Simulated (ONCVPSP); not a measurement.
# An ONCV potential for bromine, from input to tests

Aim: build the potential from the settings below, then test how well it stands in for the atom: other configurations, scattering, ghost states and the plane-wave cutoff that it needs.

Program: ONCVPSP 4.0.1. Reference atom: PBE, scalar-relativistic, spherical and spin-unpolarised. All values are calculated.

**1. The design**

The settings as typed:

| Property | Result |
| --- | --- |
| element | bromine (Br, Z = 35) |
| type | optimised norm-conserving Vanderbilt (ONCV) |
| frozen core | [Ne] |
| valence charge | 25 |
| reference configuration | 3s2 3p6 3d10 4s2 4p4 (charge +1) |
| partial waves | 3s+4s: rc 1.00 bohr, ncon 4, nbas 7, qcut 14.4 1/bohr, 2 projectors; 3p+4p: rc 0.85 bohr, ncon 4, nbas 8, qcut 15.4 1/bohr, 3 projectors, debl 2.9 Ha; 3d: rc 0.85 bohr, ncon 4, nbas 9, qcut 21.5 1/bohr, 2 projectors, debl 1.9 Ha |
| local potential | polynomial inside 0.75 bohr (lpopt 3, dvloc0 3 Ha) |
| core correction | not asked for |

The nodes and maxima of the atom's own shells, from an earlier all-electron run, set the scale for the radii.

All-electron outer shells of the reference configuration (PBE, scalar-relativistic, ld1.x):

```
shell  level (eV)  outermost node (bohr)  outermost maximum (bohr)
   2s    -1744.38                   0.06                      0.16
   2p    -1539.85                      –                      0.13
   3s     -249.29                   0.23                      0.48
   3p     -184.71                   0.21                      0.48
   3d      -77.92                      –                      0.43
   4s      -30.40                   0.67                      1.41
   4p      -17.47                   0.70                      1.62
```

**2. The generation run**

Br.dat

```
# ATOM AND REFERENCE CONFIGURATION
# atsym  z   nc   nv     iexc    psfile
  Br 35.00    3    5        4      upf
#
#   n    l    f
    1    0    2.00
    2    0    2.00
    2    1    6.00
    3    0    2.00
    3    1    6.00
    3    2   10.00
    4    0    2.00
    4    1    4.00
#
# PSEUDOPOTENTIAL AND OPTIMIZATION
# lmax
    2
#
#   l,   rc,      ep,       ncon, nbas, qcut
    0    1.00    0.00    4    7   14.40
    1    0.85    0.00    4    8   15.40
    2    0.85    0.00    4    9   21.50
#
# LOCAL POTENTIAL
# lloc, lpopt,  rc(5),   dvloc0
    4    3    0.75    3.00
#
# VANDERBILT-KLEINMAN-BYLANDER PROJECTORs
# l, nproj, debl
    0    2    3.70
    1    3    2.90
    2    2    1.90
#
# MODEL CORE CHARGE
# icmod, fcfact, rcfact
    0    0.00    0.00
#
# LOG DERIVATIVE ANALYSIS
# epsh1, epsh2, depsh
  -11.00    5.00    0.04
#
# OUTPUT GRID
# rlmax, drl
    6.00    0.01
#
# TEST CONFIGURATIONS
# ncnf
    4
# nvcnf
#   n    l    f
    5
    3    0    2.00
    3    1    6.00
    3    2   10.00
    4    0    2.00
    4    1    5.00
#
    5
    3    0    2.00
    3    1    6.00
    3    2   10.00
    4    0    2.00
    4    1    3.00
#
    5
    3    0    2.00
    3    1    6.00
    3    2   10.00
    4    0    2.00
    4    1    2.00
#
    5
    3    0    2.00
    3    1    6.00
    3    2    9.00
    4    0    2.00
    4    1    5.00
#
```

Command:

```
$ oncvpsp.x < Br.dat > Br.out
```

What the program wrote to Br.out (without the consistency checks and plot data):

```text
ONCVPSP  (Optimized Norm-Conservinng Vanderbilt PSeudopotential)
scalar-relativistic version 4.0.1

#   n    l    f        energy (Ha)
    1    0    2.00    -4.8985009E+02
    2    0    2.00    -6.4104832E+01
    2    1    6.00    -5.6588466E+01
    3    0    2.00    -9.1612790E+00
    3    1    6.00    -6.7878164E+00
    3    2   10.00    -2.8633927E+00
    4    0    2.00    -1.1170068E+00
    4    1    4.00    -6.4203818E-01

Reference configufation results
  iterations    25
  all-electron total energy (Ha)   -2.60595137D+03

Begin loop to  construct optimized pseudo wave functions
and semi-local pseudopoentials for all angular momenta

Calculating optimized projector #   1

 for l=   0

    Fraction of norm inside rc  0.970533
    Optimizing pswf for qcut=  14.40 a_B^-1,  ecut= 103.75 Ha
    Residual kinetic energy error=  2.50D-07 Ha

    Energy error per electron        Cutoff
         Ha          eV             Ha
         0.01000     0.27211       46.52
         0.00100     0.02721       63.76
         0.00010     0.00272       76.68
         0.00001     0.00027       86.90

Calculating optimized projector #   2

 for l=   0

    Fraction of norm inside rc  0.104456
    Optimizing pswf for qcut=  14.40 a_B^-1,  ecut= 103.75 Ha
    Residual kinetic energy error=  4.99D-07 Ha

    Energy error per electron        Cutoff
         Ha          eV             Ha
         0.01000     0.27211       42.13
         0.00100     0.02721       63.98
         0.00010     0.00272       78.77
         0.00001     0.00027       90.84

   Wellstate for l =  1  n =  6
     eigenvalue =   2.2580
     asymptotic potential =   2.7580
     half-point radius =  3.1877

Calculating optimized projector #   1

 for l=   1

    Fraction of norm inside rc  0.894071
    Optimizing pswf for qcut=  15.40 a_B^-1,  ecut= 118.65 Ha
    Residual kinetic energy error=  2.14D-07 Ha

    Energy error per electron        Cutoff
         Ha          eV             Ha
         0.01000     0.27211       63.39
         0.00100     0.02721       79.10
         0.00010     0.00272       92.52
         0.00001     0.00027      103.76

Calculating optimized projector #   2

 for l=   1

    Fraction of norm inside rc  0.040462
    Optimizing pswf for qcut=  15.40 a_B^-1,  ecut= 118.65 Ha
    Residual kinetic energy error=  2.33D-07 Ha

    Energy error per electron        Cutoff
         Ha          eV             Ha
         0.01000     0.27211       48.71
         0.00100     0.02721       65.78
         0.00010     0.00272       80.49
         0.00001     0.00027       92.77

Calculating optimized projector #   3

 for l=   1

    Fraction of norm inside rc  0.018710
    Optimizing pswf for qcut=  15.40 a_B^-1,  ecut= 118.65 Ha
    Residual kinetic energy error=  1.99D-07 Ha

    Energy error per electron        Cutoff
         Ha          eV             Ha
         0.01000     0.27211       44.73
         0.00100     0.02721       61.98
         0.00010     0.00272       77.08
         0.00001     0.00027       89.47

WARNING wellstate: negative energy specified for n= 4 l=  2
WARNING scattering state with energy  0.25000000
WARNING will be used for the first projector

   Wellstate for l =  2  n =  4
     eigenvalue =   0.2500
     asymptotic potential =   0.7500
     half-point radius =  2.5482

Calculating optimized projector #   1

 for l=   2

    Fraction of norm inside rc  0.838091
    Optimizing pswf for qcut=  21.51 a_B^-1,  ecut= 231.28 Ha
    Residual kinetic energy error=  7.49D-08 Ha

    Energy error per electron        Cutoff
         Ha          eV             Ha
         0.01000     0.27211      142.56
         0.00100     0.02721      167.31
         0.00010     0.00272      187.65
         0.00001     0.00027      204.31

Calculating optimized projector #   2

 for l=   2

    Fraction of norm inside rc  0.037013
    Optimizing pswf for qcut=  21.51 a_B^-1,  ecut= 231.28 Ha
    Residual kinetic energy error=  2.87D-08 Ha

    Energy error per electron        Cutoff
         Ha          eV             Ha
         0.01000     0.27211      115.89
         0.00100     0.02721      148.19
         0.00010     0.00272      173.57
         0.00001     0.00027      194.40

Construct Vanderbilt / Kleinmman-Bylander projectors

B matrix Hermiticity error, ll=   0
   1   2    2.1622E-03

  Orthonormal projector coefficients  6.7555E+00 -4.9544E+00

B matrix Hermiticity error, ll=   1
   1   2    1.3114E-03
   1   3    1.2749E-03
   2   3   -1.3077E-04

  Orthonormal projector coefficients -6.2213E+01 -5.2927E+00  1.2474E+00

B matrix Hermiticity error, ll=   2
   1   2    5.2556E-04

  Orthonormal projector coefficients -3.4775E+01 -8.8548E+00

Pseudoatom total energy -414.487241

Diagnostic tests using Vanderbilt-Kleinman-Bylander pseudopotentials
  1 or more projectors used as specified by nproj input data

   l    rcore       rmatch      e in        delta e   norm test  slope test

   0   1.0003132   1.0306849  -9.1612790  -0.0000976   1.0009342   1.0008803
   0   1.0003132   1.0306849  -1.1170068  -0.0000116   0.9999537   1.0000189

   1   0.8511195   0.8769613  -6.7878164  -0.0752982   1.0103530   1.0005742
   1   0.8511195   0.8769613  -0.6420382  -0.0041647   0.9811035   0.9990930
   1   0.8511195   0.8769613   2.2579618  -0.0617508   0.9945297   0.9945297

   2   0.8511195   0.8769613  -2.8633927  -0.0000550   1.0003027   1.0003527
   2   0.8511195   0.8769613   0.2500000   0.0000101   1.0005748   1.0005748

 Testing for bound ghosts
   n   l    E NL Schr. Eq   E Basis Diag.   E Cutoff

   1   0       -9.161377       -9.161376    190.61
   2   0       -1.117018       -1.036783    190.61

   2   1       -6.863115       -6.863053    547.03
   3   1       -0.646203       -0.246813    547.03

   3   2       -2.863448       -2.862409    612.64

 Testing for highly-localized positive-energy ghosts
       l    <radius>/rc     E Basis Diag.   E Cutoff

       1        0.693419       30.330448    547.03  WARNING - GHOST(+)

Test configuration 0

   n   l     f        eae           eps        diff
   1   0  2.0000 -489.85009186
   2   0  2.0000  -64.10483209
   2   1  6.0000  -56.58846601
   3   0  2.0000   -9.16127904   -9.16137665   -9.76D-05
   3   1  6.0000   -6.78781641   -6.86311459   -7.53D-02
   3   2 10.0000   -2.86339271   -2.86344773   -5.50D-05
   4   0  2.0000   -1.11700682   -1.11701841   -1.16D-05
   4   1  4.0000   -0.64203818   -0.64620291   -4.16D-03

    Total energies and differences
      AE_ref= -2.60595137D+03  AE_tst= -2.60595137D+03  dif=  0.00D+00
      PS_ref= -4.14487241D+02  PS_tst= -4.14487241D+02  dif= -7.67D-12
      PSP excitation error=  7.67D-12

Test configuration 1

   n   l     f        eae           eps        diff
   1   0  2.0000 -489.43222259
   2   0  2.0000  -63.69027665
   2   1  6.0000  -56.17347329
   3   0  2.0000   -8.74909825   -8.74734723    1.75D-03
   3   1  6.0000   -6.37571341   -6.44930439   -7.36D-02
   3   2 10.0000   -2.45184156   -2.45018503    1.66D-03
   4   0  2.0000   -0.73992800   -0.73870960    1.22D-03
   4   1  5.0000   -0.28883916   -0.29150263   -2.66D-03

    Total energies and differences
      AE_ref= -2.60595137D+03  AE_tst= -2.60641272D+03  dif= -4.61D-01
      PS_ref= -4.14487241D+02  PS_tst= -4.14952093D+02  dif= -4.65D-01
      PSP excitation error=  3.50D-03

Test configuration 2

   n   l     f        eae           eps        diff
   1   0  2.0000 -490.33541981
   2   0  2.0000  -64.58373501
   2   1  6.0000  -57.06818863
   3   0  2.0000   -9.63552652   -9.63748873   -1.96D-03
   3   1  6.0000   -7.26187731   -7.33877856   -7.69D-02
   3   2 10.0000   -3.33636511   -3.33802380   -1.66D-03
   4   0  2.0000   -1.53753508   -1.53865095   -1.12D-03
   4   1  3.0000   -1.03727758   -1.04290125   -5.62D-03

    Total energies and differences
      AE_ref= -2.60595137D+03  AE_tst= -2.60511493D+03  dif=  8.36D-01
      PS_ref= -4.14487241D+02  PS_tst= -4.13645766D+02  dif=  8.41D-01
      PSP excitation error= -5.04D-03

Test configuration 3

   n   l     f        eae           eps        diff
   1   0  2.0000 -490.87923066
   2   0  2.0000  -65.11756358
   2   1  6.0000  -57.60327114
   3   0  2.0000  -10.16203841  -10.16590136   -3.86D-03
   3   1  6.0000   -7.78806765   -7.86647227   -7.84D-02
   3   2 10.0000   -3.86086265   -3.86401835   -3.16D-03
   4   0  2.0000   -1.99197313   -1.99410835   -2.14D-03
   4   1  2.0000   -1.46583636   -1.47288312   -7.05D-03

    Total energies and differences
      AE_ref= -2.60595137D+03  AE_tst= -2.60386608D+03  dif=  2.09D+00
      PS_ref= -4.14487241D+02  PS_tst= -4.12390369D+02  dif=  2.10D+00
      PSP excitation error= -1.16D-02

Test configuration 4

   n   l     f        eae           eps        diff
   1   0  2.0000 -490.42706587
   2   0  2.0000  -64.74355653
   2   1  6.0000  -57.22287383
   3   0  2.0000   -9.64791800   -9.65529216   -7.37D-03
   3   1  6.0000   -7.26610527   -7.34210990   -7.60D-02
   3   2  9.0000   -3.33567690   -3.32646754    9.21D-03
   4   0  2.0000   -1.21725267   -1.21734330   -9.06D-05
   4   1  5.0000   -0.70971378   -0.71399577   -4.28D-03

    Total energies and differences
      AE_ref= -2.60595137D+03  AE_tst= -2.60352999D+03  dif=  2.42D+00
      PS_ref= -4.14487241D+02  PS_tst= -4.12073595D+02  dif=  2.41D+00
      PSP excitation error=  7.73D-03
```

Run time: 4.3 s. Hardware: 1 thread, shared host.

The projector energies used in the d channel were -2.863, 0.250 Ha; the program set a typed value aside.

Partial waves on a coarse radial grid (AE all-electron, PS pseudo):

| r (bohr) | 3p AE | 3p PS | 3s AE | 3s PS |
| --- | --- | --- | --- | --- |
| 0.050 | -0.5085 | 0.0566 | 0.0976 | 0.2057 |
| 0.100 | -0.7778 | 0.2083 | -0.6886 | 0.4092 |
| 0.150 | -0.5484 | 0.4163 | -0.7703 | 0.6074 |
| 0.200 | -0.0733 | 0.6462 | -0.3550 | 0.7957 |
| 0.250 | 0.4332 | 0.8721 | 0.2191 | 0.9683 |
| 0.300 | 0.8574 | 1.0674 | 0.7439 | 1.1180 |
| 0.350 | 1.1624 | 1.2103 | 1.1358 | 1.2381 |
| 0.400 | 1.3473 | 1.2977 | 1.3786 | 1.3223 |
| 0.450 | 1.4328 | 1.3478 | 1.4936 | 1.3674 |
| 0.500 | 1.4413 | 1.3751 | 1.5093 | 1.3723 |
| 0.550 | 1.3964 | 1.3748 | 1.4565 | 1.3396 |
| 0.600 | 1.3167 | 1.3318 | 1.3606 | 1.2747 |
| 0.650 | 1.2164 | 1.2415 | 1.2406 | 1.1847 |
| 0.700 | 1.1063 | 1.1202 | 1.1105 | 1.0783 |
| 0.750 | 0.9939 | 0.9934 | 0.9798 | 0.9635 |
| 0.800 | 0.8841 | 0.8774 | 0.8546 | 0.8474 |
| 0.850 | 0.7802 | 0.7727 | 0.7385 | 0.7358 |
| 0.900 | 0.6839 | 0.6765 | 0.6332 | 0.6323 |
| 0.950 | 0.5962 | 0.5890 | 0.5395 | 0.5390 |
| 1.000 | 0.5173 | 0.5105 | 0.4572 | 0.4568 |
| 1.050 | 0.4471 | 0.4407 | 0.3857 | 0.3853 |
| 1.100 | 0.3852 | 0.3791 | 0.3241 | 0.3237 |
| 1.150 | 0.3308 | 0.3253 | 0.2714 | 0.2711 |
| 1.200 | 0.2835 | 0.2784 | 0.2266 | 0.2264 |
| 1.250 | 0.2424 | 0.2377 | 0.1888 | 0.1886 |
| 1.300 | 0.2069 | 0.2027 | 0.1569 | 0.1568 |

**3. The configuration tests of the same run**

The tests as a table, with energies relative to 3s2 3p6 3d10 4s2 4p4.

| valence configuration | charge | ΔE all-electron (eV) | error AE − PS (meV) |
| --- | --- | --- | --- |
| 3s2 3p6 3d10 4s2 4p5 | 0 | -12.554 | +95 |
| 3s2 3p6 3d10 4s2 4p3 | +2 | 22.761 | -137 |
| 3s2 3p6 3d10 4s2 4p2 | +3 | 56.743 | -316 |
| 3s2 3p6 3d9 4s2 4p5 | +1 | 65.889 | +210 |

**4. Does it scatter like the atom?**

Taken from the files of the generation run. The phase is arctan(r·R′/R) of the radial function R, unwrapped, with energies in Ha. A pole is an energy at which the radial function vanishes at the test radius. The pseudo phase is shifted by a multiple of π to meet the all-electron one at the reference energy. Levels narrower than the energy grid can be missing from the poles. The last column is the largest difference on the grid between −0.5 and +0.5 Ha.

```tsv
channel	radius (bohr)	reference (Ha)	poles AE	poles PS	window around the reference with phases within 0.05 rad (Ha)	largest difference near zero (rad)
s	1.01	-1.12	-8.45	-8.45	the whole range	0.002
p	0.86	-0.64	-4.61	-4.72	the whole range	0.006
d	0.86	-2.86	-0.88	-0.88	the whole range	0.000
```

Phases (rad) along the scan:

| E (Ha) | p AE | p PS | s AE | s PS |
| --- | --- | --- | --- | --- |
| -10.96 | 0.824 | 0.818 | 0.832 | 0.830 |
| -10.08 | 0.565 | 0.550 | -0.190 | -0.192 |
| -9.20 | 0.068 | 0.032 | -1.329 | -1.329 |
| -8.32 | -0.611 | -0.653 | -1.595 | -1.595 |
| -7.44 | -1.077 | -1.104 | -1.707 | -1.708 |
| -6.56 | -1.321 | -1.339 | -1.780 | -1.781 |
| -5.68 | -1.462 | -1.474 | -1.842 | -1.843 |
| -4.80 | -1.555 | -1.564 | -1.903 | -1.904 |
| -3.92 | -1.624 | -1.632 | -1.973 | -1.974 |
| -3.04 | -1.680 | -1.688 | -2.061 | -2.062 |
| -2.16 | -1.731 | -1.738 | -2.182 | -2.183 |
| -1.28 | -1.781 | -1.787 | -2.361 | -2.361 |
| -0.40 | -1.832 | -1.838 | -2.640 | -2.640 |
| 0.48 | -1.889 | -1.895 | -3.053 | -3.055 |
| 1.36 | -1.956 | -1.962 | -3.520 | -3.525 |
| 2.24 | -2.039 | -2.046 | -3.887 | -3.895 |
| 3.12 | -2.149 | -2.157 | -4.124 | -4.135 |
| 4.00 | -2.302 | -2.311 | -4.276 | -4.288 |
| 4.88 | -2.523 | -2.534 | -4.378 | -4.392 |

**5. Convergence and ghost test**

Read off the output, the cutoffs (Ha) at which the residual kinetic energy of the hardest occupied pseudo-wave falls to 1 and 0.1 mHa per electron: 167 Ha and 188 Ha.

The program's own ghost test: no bound ghost flagged; GHOST(+) flagged for p at 825.3 eV.

Cutoff (Ha) at which the first wave of each channel reaches a given error (Ha per electron):

| error | s | p | d |
| --- | --- | --- | --- |
| 1.0e-02 | 46.5 | 63.4 | 142.6 |
| 3.2e-03 | 56.0 | 71.6 | 155.5 |
| 1.0e-03 | 63.8 | 79.1 | 167.3 |
| 3.2e-04 | 70.6 | 86.1 | 178.0 |
| 1.0e-04 | 76.7 | 92.5 | 187.6 |
| 3.2e-05 | 81.9 | 99.0 | 196.2 |
| 1.0e-05 | 86.9 | 103.8 | 204.3 |

**6. Results**

```
                                                quantity                               value
  cutoffs for 1 and 0.1 mHa per electron, occupied waves                   167 Ha and 188 Ha
                                            bound ghosts                          none found
                                          GHOST(+) flags                         p at 825 eV
                       largest miss of a reference level                       2049 meV (3p)
                            largest test error (AE − PS)  -316 meV, for 3s2 3p6 3d10 4s2 4p2
largest phase difference near zero energy, channels read                           0.006 rad
                 projector energies reset by the program                 d: -2.863, 0.250 Ha
```

Already in the reference configuration the 3p level is off by 2049 meV. By total energies transferability is poor: the largest error is 316 meV on 56.7 eV, for 3s2 3p6 3d10 4s2 4p2. That test lies far up in energy; among those under 40 eV, nearer to bonding, the largest error is 137 meV. It counts as very hard, with 167 Ha needed at the looser tolerance. At the looser tolerance the 3d wave is the slowest; 3p needs 79 Ha. It is free of bound ghosts as far as tested. Near zero energy the phases of the channels with partial waves agree within 0.006 rad. The program also flags highly localised states, GHOST(+) (p).
